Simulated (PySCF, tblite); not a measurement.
**C₃H₁₀BBrN₂: geometry, infrared bands and NMR shifts**

Wanted: the infrared bands and NMR shifts of C₃H₁₀BBrN₂ (`CCCNB(N)Br`), by calculation.

The runs use tblite 0.8.0 and PySCF 2.14.0, with density-fitted response routines of our own; the level of theory stands in each step. All values are computed, except where a source is named. Atoms count from 0, in the outputs and in this text.

### Step 1. The starting structure

17 atoms, charge 0, multiplicity 1; geometry from: force field or distance geometry start.

Bonds of the start (Å): C0–C1 1.52, C1–C2 1.53, C2–N3 1.42, N3–B4 1.49, B4–N5 1.54, B4–Br6 2.02, C0–H7 1.11, C0–H8 1.11, C0–H9 1.11, C1–H10 1.10, C1–H11 1.10, C2–H12 1.11, C2–H13 1.11, N3–H14 1.05, N5–H15 1.07, N5–H16 1.02.

### Step 2. Geometry optimisation with GFN2-xTB

Job settings and geometry (Å):

```
{"job": {"kind": "relax", "xc": "GFN2-xTB", "basis": "xTB"}, "charge": 0, "multiplicity": 1}
C     -2.547700     0.266500    -0.094300
C     -1.136400     0.759800     0.167400
C     -0.385200    -0.419700     0.794900
N      0.975600    -0.139100     1.109300
B      1.853800     0.249800    -0.028000
N      3.043600    -0.681000    -0.320600
Br     2.350900     2.204100    -0.181900
H     -2.414700    -0.757900    -0.497600
H     -3.107700     0.221500     0.862600
H     -3.050400     0.896100    -0.861300
H     -1.151800     1.635400     0.836500
H     -0.732400     1.008300    -0.821100
H     -0.557900    -1.343800     0.202900
H     -0.913900    -0.618700     1.754500
H      1.394300    -0.959000     1.614500
H      3.616300    -0.660500     0.578100
H      2.756600    -1.649900    -0.476300
```

On the command line:

```bash
$ OMP_NUM_THREADS=1 python probes_run.py task.json out
```

One launch serves the whole session: the jobs run in the order shown.

What it wrote:

```text
step      E/eV     max force
  0    -617.77696    3.004
  1    -618.16758    2.258
  2    -618.47633    1.208
  3    -618.55654    1.020
  4    -618.63389    0.903
  5    -618.68511    0.785
  6    -618.79341    0.927
  7    -618.86422    0.921
  8    -618.94739    0.649
  9    -619.00483    0.493
 10    -619.04875    0.510
 11    -619.09636    0.562
 12    -619.13328    0.886
 13    -619.17708    1.008
 14    -619.22023    0.997
 15    -619.30099    0.859
 16    -619.34860    0.619
 17    -619.39912    0.583
 18    -619.44292    0.556
 19    -619.46704    1.359
 20    -619.53304    0.673
 21    -619.57928    0.508
 22    -619.62592    0.429
 23    -619.64811    0.431
 24    -619.68179    0.319
 25    -619.69483    0.219
 26    -619.70298    0.225
 27    -619.70915    0.465
 28    -619.71734    0.358
 29    -619.72488    0.201
 30    -619.73113    0.173
 31    -619.73403    0.154
 32    -619.74221    0.217
 33    -619.75166    0.232
 34    -619.76038    0.247
 35    -619.76881    0.225
 36    -619.77564    0.161
 37    -619.78093    0.174
 38    -619.78578    0.153
 39    -619.79019    0.135
 40    -619.79341    0.135
 41    -619.79600    0.139
 42    -619.79874    0.128
 43    -619.80207    0.143
 44    -619.80528    0.122
 45    -619.80755    0.119
 46    -619.80921    0.100
 47    -619.81090    0.115
 48    -619.81282    0.106
 49    -619.81476    0.088
 50    -619.81628    0.099
 51    -619.81762    0.104
 52    -619.81908    0.083
 53    -619.82068    0.097
 54    -619.82219    0.087
 55    -619.82360    0.089
 56    -619.82503    0.093
 57    -619.82660    0.090
 58    -619.82816    0.095
 59    -619.82958    0.103
 60    -619.83092    0.096
 61    -619.83244    0.099
 62    -619.83424    0.106
 63    -619.83642    0.142
 64    -619.83866    0.125
 65    -619.84095    0.110
 66    -619.84283    0.119
 67    -619.84452    0.128
 68    -619.84588    0.149
 69    -619.84708    0.101
 70    -619.84812    0.072
 71    -619.84902    0.098
 72    -619.84970    0.099
 73    -619.85021    0.087
 74    -619.85055    0.051
 75    -619.85078    0.036
 76    -619.85098    0.046
 77    -619.85117    0.053
 78    -619.85137    0.050
 79    -619.85153    0.030
 80    -619.85167    0.026
 81    -619.85181    0.036
 82    -619.85201    0.047
 83    -619.85229    0.053
 84    -619.85264    0.043
 85    -619.85306    0.042
 86    -619.85360    0.051
 87    -619.85433    0.072
 88    -619.85536    0.079
 89    -619.85638    0.135
 90    -619.85673    0.127
 91    -619.85843    0.100
 92    -619.85942    0.064
 93    -619.86072    0.120
 94    -619.86280    0.128
 95    -619.86606    0.193
 96    -619.86927    0.202
 97    -619.85891    0.549
 98    -619.87462    0.119
 99    -619.87776    0.161
100    -619.88625    0.339
101    -619.89261    0.316
102    -619.90105    0.162
103    -619.91308    0.353
104    -619.93115    0.306
105    -619.94822    0.620
106    -619.95738    1.037
107    -619.96736    0.651
108    -619.97514    0.268
109    -619.97251    1.004
110    -619.98714    0.280
111    -619.99068    0.161
112    -619.99480    0.116
113    -619.99834    0.120
114    -619.99989    0.146
115    -620.00297    0.120
116    -620.00719    0.161
117    -620.01024    0.121
118    -620.01125    0.237
119    -620.01255    0.071
120    -620.01316    0.105
121    -620.01400    0.114
122    -620.01631    0.128
123    -620.01892    0.105
124    -620.02122    0.130
125    -620.02268    0.075
126    -620.02349    0.099
127    -620.02452    0.073
128    -620.02548    0.068
129    -620.02656    0.061
130    -620.02709    0.069
131    -620.02770    0.053
132    -620.02809    0.043
133    -620.02836    0.033
134    -620.02859    0.035
135    -620.02877    0.032
136    -620.02891    0.023
137    -620.02901    0.033
138    -620.02912    0.024
139    -620.02920    0.028
140    -620.02927    0.020
141    -620.02932    0.014
142    -620.02937    0.015
143    -620.02942    0.020
144    -620.02946    0.020
145    -620.02952    0.018
146    -620.02958    0.019
147    -620.02965    0.022
148    -620.02976    0.031
149    -620.02989    0.035
150    -620.03002    0.025
151    -620.03009    0.019
152    -620.03012    0.011
153    -620.03014    0.012
154    -620.03015    0.011
155    -620.03017    0.009
```

Hardware: 1 thread of Arm Neoverse N1, shared host.

Along the way: (not every step is listed)

```tsv
step	energy from step 0 (eV)	largest force (eV/Å)
0	0.0000	3.0036
1	-0.3906	2.2582
2	-0.6994	1.2082
3	-0.7796	1.0199
4	-0.8569	0.9032
5	-0.9081	0.7849
6	-1.0164	0.9271
7	-1.0873	0.9213
8	-1.1704	0.6488
22	-1.8490	0.4289
36	-1.9987	0.1614
50	-2.0393	0.0986
64	-2.0617	0.1249
78	-2.0744	0.0500
92	-2.0825	0.0644
106	-2.1804	1.0374
120	-2.2362	0.1052
134	-2.2516	0.0351
148	-2.2528	0.0311
150	-2.2531	0.0250
151	-2.2531	0.0193
152	-2.2532	0.0114
153	-2.2532	0.0124
154	-2.2532	0.0107
155	-2.2532	0.0087
```

Distances of close pairs at the start and the end, largest changes first:

```tsv
bond	before (Å)	after (Å)	change (Å)
B4–N5	1.539	1.401	-0.138
B4–Br6	2.022	1.907	-0.116
N3–B4	1.489	1.397	-0.091
N5–H15	1.066	1.005	-0.061
N3–H14	1.050	1.009	-0.041
C0–H9	1.112	1.087	-0.025
C2–N3	1.425	1.448	+0.024
C0–H8	1.110	1.087	-0.022
```

The end geometry stands in the next job.

### Step 3. Harmonic vibrations with GFN2-xTB

Job settings and geometry (Å):

```
{"job": {"kind": "ir", "xc": "GFN2-xTB", "basis": "xTB"}, "charge": 0, "multiplicity": 1}
C     -2.674261     0.566706     0.028553
C     -1.260579     0.198309    -0.400134
C     -0.463400    -0.398877     0.763515
N      0.908383    -0.684114     0.396094
B      2.066493     0.024658     0.726582
N      3.329861    -0.339923     0.243679
Br     1.969677     1.536827     1.884098
H     -3.206675    -0.311432     0.387571
H     -2.647508     1.302457     0.828669
H     -3.227942     0.987963    -0.806838
H     -0.741786     1.089475    -0.760527
H     -1.297743    -0.522342    -1.221634
H     -0.945053    -1.323325     1.103755
H     -0.463416     0.307391     1.596537
H      0.983141    -1.453016    -0.252609
H      4.171147     0.153576     0.486068
H      3.492663    -1.122303    -0.363828
```

What it wrote:

```text
mode    cm-1     km/mol
  1      26.3      1.87
  2      66.1      0.49
  3      81.5      1.48
  4     181.3      1.59
  5     230.2      0.22
  6     265.6      0.48
  7     283.5      1.00
  8     393.9      8.60
  9     418.0     21.07
 10     435.7      4.36
 11     452.2     26.66
 12     466.2    123.61
 13     547.7      4.01
 14     595.6    146.45
 15     786.6      7.50
 16     830.2     19.13
 17     903.1      2.12
 18     931.5     12.47
 19    1055.5     79.95
 20    1093.4      1.78
 21    1115.8      2.71
 22    1130.2     26.55
 23    1211.7     77.19
 24    1231.7     17.37
 25    1273.8      0.31
 26    1292.3     40.31
 27    1321.2     51.13
 28    1365.5      4.52
 29    1416.4      0.90
 30    1473.0    278.96
 31    1479.3     66.88
 32    1494.9      3.97
 33    1501.6      2.31
 34    1503.9      3.19
 35    1535.7    275.88
 36    2915.0     50.49
 37    2959.8     35.57
 38    2981.5     32.01
 39    2985.2     44.30
 40    3033.1     48.92
 41    3039.9     45.44
 42    3044.1     23.96
 43    3451.9      4.72
 44    3515.7     11.43
 45    3553.1      5.67
```

Which atoms move in the most intense modes:

```tsv
cm⁻¹	km/mol	atoms
466	123.6	H16 70 %, N5 17 %
596	146.4	H14 68 %, N3 21 %
1056	80.0	B4 22 %, C2 19 %, H12 13 %
1212	77.2	B4 33 %, N3 18 %, N5 13 %, C2 11 %
1321	51.1	H14 25 %, B4 14 %, H11 14 %, H13 14 %
1473	279.0	N3 29 %, B4 29 %, H14 12 %, H13 10 %
1479	66.9	H12 42 %, H13 39 %
1536	275.9	H15 37 %, H16 37 %, N5 17 %
```

### Step 4. Nuclear shieldings: PBE0/pcSseg-1

The job, as its differences from that of step 3:

```diff
@@ -1,2 +1,2 @@
-{"job": {"kind": "ir", "xc": "GFN2-xTB", "basis": "xTB"}, "charge": 0, "multiplicity": 1}
+{"job": {"kind": "nmr", "xc": "PBE0", "basis": "pcSseg-1"}, "charge": 0, "multiplicity": 1}
 C     -2.674261     0.566706     0.028553
```

With the program's defaults for keys left out, this is: GIAO PBE0/pcSseg-1 NMR shielding, non-relativistic, gas phase.

What it wrote:

```text
coarse grid: 63016 points
cycle   1  E = -2828.0027291070  dE = -4.634e-01  |g| = 8.355e-01  |ddm| = 3.585e+00
cycle   2  E = -2827.9934262349  dE =  9.303e-03  |g| = 6.557e-01  |ddm| = 7.936e-01
cycle   3  E = -2828.0641232983  dE = -7.070e-02  |g| = 1.695e-01  |ddm| = 5.234e-01
cycle   4  E = -2828.0702297196  dE = -6.106e-03  |g| = 2.879e-02  |ddm| = 1.407e-01
cycle   5  E = -2828.0703907964  dE = -1.611e-04  |g| = 9.233e-03  |ddm| = 2.916e-02
cycle   6  E = -2828.0704107846  dE = -1.999e-05  |g| = 1.010e-03  |ddm| = 7.568e-03
cycle   7  E = -2828.0704109449  dE = -1.603e-07  |g| = 5.786e-04  |ddm| = 1.201e-03
final grid: 133616 points
cycle   8  E = -2828.0704348794  dE =  3.231e-08  |g| = 8.279e-04  |ddm| = 1.715e-03
cycle   9  E = -2828.0704346870  dE =  1.924e-07  |g| = 1.269e-03  |ddm| = 1.370e-03
cycle  10  E = -2828.0704350232  dE = -3.362e-07  |g| = 5.990e-05  |ddm| = 8.228e-04
cycle  11  E = -2828.0704350240  dE = -8.322e-10  |g| = 5.538e-06  |ddm| = 4.759e-05
converged SCF energy = -2828.0704350240

GIAO shielding tensors (ppm)
atom      isotropic    diamagn.    paramagn.     s11        s22        s33       span
  0 C      173.630     245.820     -72.190    164.179    168.375    188.337     24.158
  1 C      154.105     248.761     -94.655    135.896    153.403    173.016     37.120
  2 C      135.924     245.442    -109.518    109.322    132.450    166.000     56.678
  3 N      172.438     322.918    -150.481    119.098    188.130    210.086     90.988
  4 B       74.981     193.415    -118.435     52.950     79.105     92.886     39.936
  5 N      199.137     314.920    -115.783    155.569    191.247    250.596     95.027
  6 Br    2660.661    3125.965    -465.304   2398.386   2713.451   2870.147    471.761
  7 H       30.943      28.742       2.201     26.630     28.868     37.330     10.701
  8 H       30.837      29.224       1.613     26.014     30.043     36.455     10.441
  9 H       30.562      27.831       2.731     25.935     27.601     38.149     12.214
 10 H       30.234      32.793      -2.558     26.112     31.171     33.421      7.309
 11 H       30.382      32.535      -2.153     25.737     30.446     34.963      9.226
 12 H       28.870      31.099      -2.229     23.323     29.106     34.181     10.858
 13 H       28.177      31.960      -3.784     22.376     28.578     33.576     11.200
 14 H       29.194      35.093      -5.898     21.368     30.186     36.030     14.661
 15 H       29.166      28.834       0.332     21.666     27.809     38.023     16.357
 16 H       29.528      30.833      -1.305     22.619     26.283     39.682     17.063
```

Wall time 58 s (1 thread of Arm Neoverse N1, shared host); peak memory 0.79 GiB.

The references, computed at this level on geometries of the same kind, shield at (ppm): ¹H TMS 31.72, ¹³C TMS 186.9, ¹⁵N NH3 267.7, ¹¹B BF3·OEt2 100.1, ⁷⁹Br HBr 2622. Their shielding less the atom's gives the shift. The references are single molecules in the gas phase, so shifts against H2O, NH3, PH3, H3PO4 or CFCl3 are not on the usual liquid scales and can be off by tens of ppm. Atoms listed in one row are averaged.

```tsv
atoms	environment	σ (ppm)	δ (ppm)	δ scaled to CDCl3
C2	sp3 CH2 bonded to N	135.9	51.0	47.9
C1	sp3 CH2	154.1	32.8	30.1
C0	methyl carbon	173.6	13.3	11.1
H12, H13	hydrogen on an sp3 CH2 bonded to N	28.52	3.19	3.12
H14	hydrogen on a nitrogen bonded to C, B	29.19	2.52	–
H15, H16	hydrogen on a nitrogen bonded to B	29.35	2.37	–
H10, H11	hydrogen on an sp3 CH2	30.31	1.41	1.43
H7, H8, H9	hydrogen on a methyl carbon	30.78	0.94	0.99
N3	nitrogen bonded to C, B, H	172.4	95.3	–
N5	nitrogen bonded to B, 2 H	199.1	68.6	–
B4	boron bonded to Br, 2 N	75.0	25.1	–
Br6	bromine bonded to B	2661	-39	–
```

The scaled column applies a straight-line fit of computed shieldings to shifts measured in CDCl3, with any fitted terms for Cl, Br or S neighbours (root-mean-square error 0.16 ppm for H, 1.9 ppm for C).

The run also stored atomic charges by several schemes (e):

```tsv
atoms	Mulliken	IAO	Hirshfeld	ESP fit
C0	-0.28	-0.42	-0.12	-0.39
C1	-0.29	-0.25	-0.07	0.18
C2	0.00	-0.14	-0.02	0.07
N3	-0.53	-0.43	-0.19	-0.57
B4	0.53	0.19	0.15	0.36
N5	-0.47	-0.60	-0.27	-0.91
Br6	-0.33	-0.10	-0.10	-0.16
```

Mayer bond orders: C0–C1 1.06, C1–C2 1.02, C2–N3 0.96, N3–B4 1.21, B4–N5 1.25, B4–Br6 0.92.

### Step 5. Summary of results

```
                                                              quantity                             value
                             strongest single infrared mode (GFN2-xTB)             1473 cm⁻¹, 279 km/mol
                                          zero-point energy (GFN2-xTB)                     88.4 kcal/mol
                                ¹³C shifts against TMS (PBE0/pcSseg-1)              51.0, 32.8, 13.3 ppm
¹H shifts against TMS (PBE0/pcSseg-1, means over atoms taken as alike)  3.19, 2.52, 2.37, 1.41, 0.94 ppm
                                ¹⁵N shifts against NH3 (PBE0/pcSseg-1)                    95.3, 68.6 ppm
                           ¹¹B shifts against BF3·OEt2 (PBE0/pcSseg-1)                          25.1 ppm
                               ⁷⁹Br shifts against HBr (PBE0/pcSseg-1)                           -39 ppm
```

What this shows: The optimisation took 155 steps and gained 2.253 eV; among the close pairs (by a distance rule), B4–N5 changed most, from 1.539 to 1.401 Å. No mode is imaginary among the 45: a minimum at this level. The strongest single mode, at 1473 cm⁻¹, is carried by N3, B4, H14, H13. Unscaled tight-binding wavenumbers are off by several per cent, some by more. Its intensities can rank the bands wrongly. At PBE0/pcSseg-1: Shielding is most anisotropic at Br6 (span 472 ppm, paramagnetic term -465 ppm). Spin-orbit coupling is left out, which matters for shieldings and couplings at and beside the heavy atoms.
